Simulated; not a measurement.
C2H7GeN, SMILES C=[CH][GeH2][NH2]: vertical energies of changing the electron count, run with the DFT code, driven from Python.

Script `ip.py`:
```python
from dataclasses import dataclass

import dft


@dataclass
class Settings:
    basis: str = "def2-SVPD"
    functional: str = "pbe"


cfg = Settings()


def single_point(molecule, charge=0, unpaired=0):
    calc = (
        molecule.calculation()
        .basis(gaussian=cfg.basis)
        .functional(cfg.functional)
    )
    if charge:
        calc = calc.charge(charge)
    if unpaired:
        calc = calc.spin("collinear", total=unpaired)
    report = calc.run().report
    if report["published_state_doubts"]:
        print("  doubts:", report["published_state_doubts"])
    return report["free_energy_ev"]

geometry_ang = [
    ("C", (1.881, -0.4859, 0.1365)),
    ("C", (1.0429, 0.5157, 0.3996)),
    ("Ge", (-0.6875, 0.5938, -0.4359)),
    ("N", (-1.6658, -0.9265, 0.0188)),
    ("H", (1.6031, -1.2762, -0.5538)),
    ("H", (2.8547, -0.5196, 0.6141)),
    ("H", (1.3333, 1.2991, 1.092)),
    ("H", (-1.4397, 1.8576, 0.0532)),
    ("H", (-0.5145, 0.6552, -1.9748)),
    ("H", (-1.794, -0.9021, 1.055)),
    ("H", (-2.6134, -0.8111, -0.4047)),
]
molecule = dft.Crystal.molecule()
for symbol, xyz in geometry_ang:
    molecule = molecule.atom(symbol, xyz)

parent = single_point(molecule, 0, 0)
cation = single_point(molecule, 1, 1)
print(f"E(N)   = {parent:.5f} eV")
print(f"E(N-1) = {cation:.5f} eV  (1 unpaired)")
print(f"vertical ionisation energy {cation - parent:.3f} eV")
anion = single_point(molecule, -1, 1)
print(f"E(N+1) = {anion:.5f} eV  (1 unpaired)")
print(f"vertical electron affinity {parent - anion:.3f} eV" + ("" if anion < parent else " (unbound in this basis)"))
print(f"fundamental gap IP - EA = {cation + anion - 2 * parent:.3f} eV")
```

What does it cost to change the electron count at this fixed geometry?

At this unrelaxed geometry removing an electron costs 9.21 eV and an added one is unbound in this basis (by 0.82 eV).

What the script printed:

Running `python ip.py` prints:
```text
E(N)   = -60172.63845 eV
E(N-1) = -60163.43275 eV  (1 unpaired)
vertical ionisation energy 9.206 eV
E(N+1) = -60171.82150 eV  (1 unpaired)
vertical electron affinity -0.817 eV (unbound in this basis)
fundamental gap IP - EA = 10.023 eV
```

Notes:
- Total energies depend on the basis set; only differences at equal settings carry meaning.
- The geometry is a force-field or estimated start, not a minimum of this method, and the basis set is short of its limit. All parts are taken at fixed geometry, without zero-point energy. At an unrelaxed start these energies can be a whole eV from those at the minimum, and a small affinity can change sign.
- A negative electron affinity means that the anion is unbound here; its size hangs on the basis and tends to about zero as the basis grows, and so does its part in any gap built on it.
- Run time: 35 s on 1 thread of AMD EPYC 7B13 (Zen 3), on a shared host, peak memory 0.49 GiB.

(Lines on the test bed's own set-up are left out of the output.)
